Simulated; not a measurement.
# AlClFH2N: molecular dynamics

The plan is to follow the molecule's vibrations and see whether its bonds hold. The start is relaxed first. Runs: 150 steps of 0.5 fs at constant energy, with velocities drawn for 300 K; 150 steps of 0.25 fs under a Langevin thermostat, set from 1500 K to 3000 K by a schedule.

All numbers below are computed with an electronic-structure code (RKS revPBE/def2-SVP).

## 1. The structure to begin with

Bond lengths: Al1–F2 1.690 Å, Al1–N3 1.920 Å, N3–H4 1.060 Å, N3–H5 1.060 Å, Al1–Cl6 2.230 Å. Angles: F2–Al1–N3 120.0°, F2–Al1–Cl6 120.0°, N3–Al1–Cl6 120.0°, Al1–N3–H4 120.0°, Al1–N3–H5 120.0°, H4–N3–H5 120.0°.

As a file:

```xyz
6

Al    0.0000    0.0000    0.0000
F     0.0000    0.0000    1.6900
N     1.6627    0.0000   -0.9600
H     2.1293   -0.9179   -1.2118
H     2.1141    0.9179   -1.2382
Cl   -1.9312    0.0000   -1.1150
```

## 2. Relaxing the start

input.yaml

```yaml
crystal:
  periodic: [false, false, false]
  atoms:
    - { symbol: Al, position_ang: [0.0, 0.0, 0.0] }
    - { symbol: F, position_ang: [0.0, 0.0, 1.69] }
    - { symbol: "N", position_ang: [1.6627, 0.0, -0.96] }
    - { symbol: H, position_ang: [2.1293, -0.9179, -1.2118] }
    - { symbol: H, position_ang: [2.1141, 0.9179, -1.2382] }
    - { symbol: Cl, position_ang: [-1.9312, 0.0, -1.115] }
basis:
  gaussian: { orbitals: def2-SVP }
hamiltonian:
  xc: revpbe
relax:
  f_tol: 0.02
  max_steps: 40
output:
  orbitals: {}
```

Started as:

```
$ dft run input.yaml --threads 1 --pin off --max-ram 2048MiB --backend cpu --events-out ev --progress --plain --runs-dir out
```

The program printed (excerpt; [...] marks lines left out):

```text
Warning: RAYON_NUM_THREADS=1 ignored (pool sized by the plan → 1); use --threads N
[...]
Functional definition: revPBE
[...]
824 factors; their error is unknown
[...]
mean field -23348.62821787 eV, -858.0462607382 hartree, gradient 3.8e-5 eV, S^2 0.000000; 0 other end points of the search recorded, 0 dependent functions left out
[...]
reference -23348.62826449 eV, -858.0462624515 hartree; 24, 24 occupied and 50, 50 virtual orbitals, 824 factors
relax step   1: F+E_penalty+E_count = -23348.62821787 eV  Δ(F+E_penalty+E_count) = +0.000e0 eV  max|allowed force component| = 1.743e0 eV/Å  Δτ_max = 0.0000 Å  (26 SCF iters, accepted)
[...]
relax step   4: F+E_penalty+E_count = -23349.05219124 eV  Δ(F+E_penalty+E_count) = -7.023e-3 eV  max|allowed force component| = 1.288e-1 eV/Å  Δτ_max = 0.0320 Å  (28 SCF iters, accepted)
[...]
relax step   7: F+E_penalty+E_count = -23349.20234600 eV  Δ(F+E_penalty+E_count) = -9.309e-2 eV  max|allowed force component| = 1.265e0 eV/Å  Δτ_max = 0.1929 Å  (33 SCF iters, accepted)
[...]
relax step  10: F+E_penalty+E_count = -23349.36906155 eV  Δ(F+E_penalty+E_count) = -7.921e-3 eV  max|allowed force component| = 9.670e-2 eV/Å  Δτ_max = 0.0910 Å  (27 SCF iters, accepted)
[...]
relax step  13: F+E_penalty+E_count = -23349.37247609 eV  Δ(F+E_penalty+E_count) = -4.615e-4 eV  max|allowed force component| = 4.194e-2 eV/Å  Δτ_max = 0.0172 Å  (27 SCF iters, accepted)
[...]
relax step  14: F+E_penalty+E_count = -23349.37253403 eV  Δ(F+E_penalty+E_count) = -5.794e-5 eV  max|allowed force component| = 1.117e-2 eV/Å  Δτ_max = 0.0036 Å  (22 SCF iters, accepted)
824 factors; their error is unknown
[...]
mean field -23349.37253403 eV, -858.0736138525 hartree, gradient 1.2e-5 eV, S^2 0.000000; 1 other end points of the search recorded, 0 dependent functions left out
[...]
reference -23349.37257838 eV, -858.0736154823 hartree; 24, 24 occupied and 50, 50 virtual orbitals, 824 factors
Total energy: -23349.37257838 eV, -858.0736154823 hartree
Atom 0 at     0.030427    -0.029458    -0.052774 Å, force    -0.011170     0.000139     0.003585 eV/Å
Atom 1 at    -0.016533    -0.517517     1.553523 Å, force     0.001403    -0.000035     0.000031 eV/Å
Atom 2 at     1.571848    -0.004690    -0.923222 Å, force     0.007223    -0.000071    -0.003243 eV/Å
Atom 3 at     2.471816    -0.271681    -0.518962 Å, force     0.000846     0.000153    -0.000769 eV/Å
Atom 4 at     1.685753     0.278031    -1.898493 Å, force    -0.000797    -0.000035     0.000660 eV/Å
Atom 5 at    -1.768411     0.545314    -0.995072 Å, force     0.002495    -0.000151    -0.000265 eV/Å
Dipole moment:     0.477978     0.014440    -0.291549 e Å
```

It took 34 s on 1 thread of Arm Neoverse V1, shared host; peak memory 0.15 GiB.

Step by step:

```csv
step,energy from step 1 (eV),largest force component (eV/Å)
1,0.0000,1.7427
2,-0.3608,0.9058
3,-0.4169,0.3340
4,-0.4240,0.1288
5,-0.4538,0.4715
6,-0.4810,1.2366
7,-0.5741,1.2648
8,-0.6800,0.7573
9,-0.7329,0.3137
10,-0.7408,0.0967
11,-0.7422,0.0702
12,-0.7438,0.0820
13,-0.7443,0.0419
14,-0.7443,0.0112
```

Step 1 is the start.

After: Bond lengths: Al1–F2 1.679 Å, Al1–N3 1.770 Å, N3–H4 1.022 Å, N3–H5 1.022 Å, Al1–Cl6 2.110 Å. Angles: F2–Al1–N3 119.9°, F2–Al1–Cl6 118.8°, N3–Al1–Cl6 121.2°, Al1–N3–H4 124.6°, Al1–N3–H5 124.8°, H4–N3–H5 110.6°.

## 3. Run 1

150 steps of 0.5 fs at constant energy, with velocities drawn for 300 K, from the relaxed start.

input.yaml

```yaml
crystal:
  periodic: [false, false, false]
  atoms:
    - { symbol: Al, position_ang: [0.030427, -0.029458, -0.052774] }
    - { symbol: F, position_ang: [-0.016533, -0.517517, 1.553523] }
    - { symbol: "N", position_ang: [1.571848, -0.00469, -0.923222] }
    - { symbol: H, position_ang: [2.471816, -0.271681, -0.518962] }
    - { symbol: H, position_ang: [1.685753, 0.278031, -1.898493] }
    - { symbol: Cl, position_ang: [-1.768411, 0.545314, -0.995072] }
basis:
  gaussian: { orbitals: def2-SVP }
hamiltonian:
  xc: revpbe
md:
  timestep: 0.5
  n_steps: 150
  ensemble: nve
  temperature: 300.0
  initial_velocities: maxwell_boltzmann
  seed: 529790
```

Started as:

```
$ dft run input.yaml --threads 1 --pin off --max-ram 2048MiB --backend cpu --events-out ev --progress --plain --runs-dir out
```

The program printed (excerpt; [...] marks lines left out):

```text
Warning: RAYON_NUM_THREADS=1 ignored (pool sized by the plan → 1); use --threads N
[...]
[... 1 set-up line as earlier in the session ...]
[...]
824 factors; their error is unknown
[...]
mean field -23349.37254715 eV, -858.0736143346 hartree, gradient 8.0e-5 eV, S^2 0.000000; 0 other end points of the search recorded, 0 dependent functions left out
[...]
reference -23349.37259164 eV, -858.0736159696 hartree; 24, 24 occupied and 50, 50 virtual orbitals, 824 factors
md step     0: t =     0.00 fs  T =   300.0 K  F+E_penalty+E_count = -23349.37254715 eV  E_kin = 0.155112 eV  conserved = -23349.21743515 eV  (25 SCF iters)
[...]
md step    19: t =     9.50 fs  T =   130.1 K  F+E_penalty+E_count = -23349.28450770 eV  E_kin = 0.067243 eV  conserved = -23349.21726439 eV  (29 SCF iters)
[...]
md step    38: t =    19.00 fs  T =   210.6 K  F+E_penalty+E_count = -23349.32621683 eV  E_kin = 0.108881 eV  conserved = -23349.21733549 eV  (29 SCF iters)
[...]
md step    57: t =    28.50 fs  T =    46.4 K  F+E_penalty+E_count = -23349.24117734 eV  E_kin = 0.023974 eV  conserved = -23349.21720311 eV  (30 SCF iters)
[...]
md step    74: t =    37.00 fs  T =   187.9 K  F+E_penalty+E_count = -23349.31446001 eV  E_kin = 0.097165 eV  conserved = -23349.21729476 eV  (29 SCF iters)
md step    75: t =    37.50 fs  T =   190.4 K  F+E_penalty+E_count = -23349.31577032 eV  E_kin = 0.098425 eV  conserved = -23349.21734496 eV  (29 SCF iters)
```

## 4. More of the same log: dynamics from the start

The log, continued (excerpt; [...] marks lines left out):

```text
md step    76: t =    38.00 fs  T =   187.8 K  F+E_penalty+E_count = -23349.31443597 eV  E_kin = 0.097096 eV  conserved = -23349.21734008 eV  (29 SCF iters)
[...]
md step    94: t =    47.00 fs  T =    82.6 K  F+E_penalty+E_count = -23349.25999673 eV  E_kin = 0.042730 eV  conserved = -23349.21726684 eV  (29 SCF iters)
[...]
md step   112: t =    56.00 fs  T =   222.8 K  F+E_penalty+E_count = -23349.33256885 eV  E_kin = 0.115217 eV  conserved = -23349.21735221 eV  (29 SCF iters)
[...]
md step   130: t =    65.00 fs  T =    84.3 K  F+E_penalty+E_count = -23349.26068318 eV  E_kin = 0.043571 eV  conserved = -23349.21711182 eV  (30 SCF iters)
[...]
md step   148: t =    74.00 fs  T =   188.9 K  F+E_penalty+E_count = -23349.31479204 eV  E_kin = 0.097686 eV  conserved = -23349.21710652 eV  (30 SCF iters)
[...]
md step   149: t =    74.50 fs  T =   200.3 K  F+E_penalty+E_count = -23349.32074761 eV  E_kin = 0.103565 eV  conserved = -23349.21718307 eV  (30 SCF iters)
[...]
md step   150: t =    75.00 fs  T =   211.3 K  F+E_penalty+E_count = -23349.32650127 eV  E_kin = 0.109240 eV  conserved = -23349.21726156 eV  (26 SCF iters)
Total energy: -23349.32654617 eV, -858.0719238298 hartree
Atom 0 at     0.022802    -0.030107    -0.084979 Å, force     0.528804    -0.092583     0.417299 eV/Å
Atom 1 at    -0.009809    -0.507802     1.543199 Å, force    -0.039558     0.069052    -0.448802 eV/Å
Atom 2 at     1.616836    -0.032259    -0.896498 Å, force     0.371595     0.227498    -0.233675 eV/Å
Atom 3 at     2.505695    -0.284813    -0.441128 Å, force    -0.385478    -0.065220     0.180207 eV/Å
Atom 4 at     1.890990     0.411937    -1.786050 Å, force    -0.469942    -0.147937     0.173857 eV/Å
Atom 5 at    -1.790786     0.548060    -0.980997 Å, force    -0.005420     0.009190    -0.088886 eV/Å
Dipole moment:     0.468078     0.062313    -0.304368 e Å
```

Wall time 4.7 min (1 thread of Arm Neoverse V1, shared host); peak memory 0.12 GiB.

## 5. What the atoms did

The trajectory, every 6 steps (energies from step 0):

```
time (fs)  T (K)  potential energy change (meV/atom)  total energy change (meV/atom)
      0.0    300                                 0.0                            0.00
      3.0    227                                 6.4                            0.05
      6.0    132                                14.5                            0.06
      9.0    124                                15.2                            0.04
     12.0    148                                13.2                            0.06
     15.0    186                                 9.8                            0.04
     18.0    205                                 8.3                            0.03
     21.0    181                                10.3                            0.06
     24.0    125                                15.1                            0.03
     27.0     43                                22.2                            0.06
     30.0     52                                21.4                            0.07
     33.0    148                                13.1                            0.01
     36.0    175                                10.9                            0.05
     39.0    170                                11.2                            0.04
     42.0    152                                12.8                            0.02
     45.0     91                                18.1                            0.06
     48.0     72                                19.6                            0.04
     51.0    105                                16.8                            0.04
     54.0    180                                10.4                            0.05
     57.0    223                                 6.7                            0.00
     60.0    141                                13.8                            0.05
     63.0     77                                19.3                            0.07
     66.0    105                                16.8                            0.03
     69.0    137                                14.1                            0.05
     72.0    170                                11.2                            0.05
     75.0    211                                 7.7                            0.03
```

time (fs), T (K) and a bar:
```
      0.0        300 ##############################
      3.5        215 ####################
      6.5        118 ########
     10.0        134 ##########
     13.0        169 ##############
     16.5        185 ################
     19.5        207 ###################
     23.0        155 #############
     26.0         52 #
     29.5         48 
     32.5        135 ##########
     36.0        175 ###############
     39.0        170 ###############
     42.5        147 ############
     45.5         86 #####
     49.0         62 ##
     52.0        139 ###########
     55.5        214 ####################
     58.5        180 ################
     62.0        100 ######
     65.0         84 ####
     68.5        129 ##########
     71.5        171 ###############
     75.0        211 ###################
```

(Continued in part 2 of 2.)
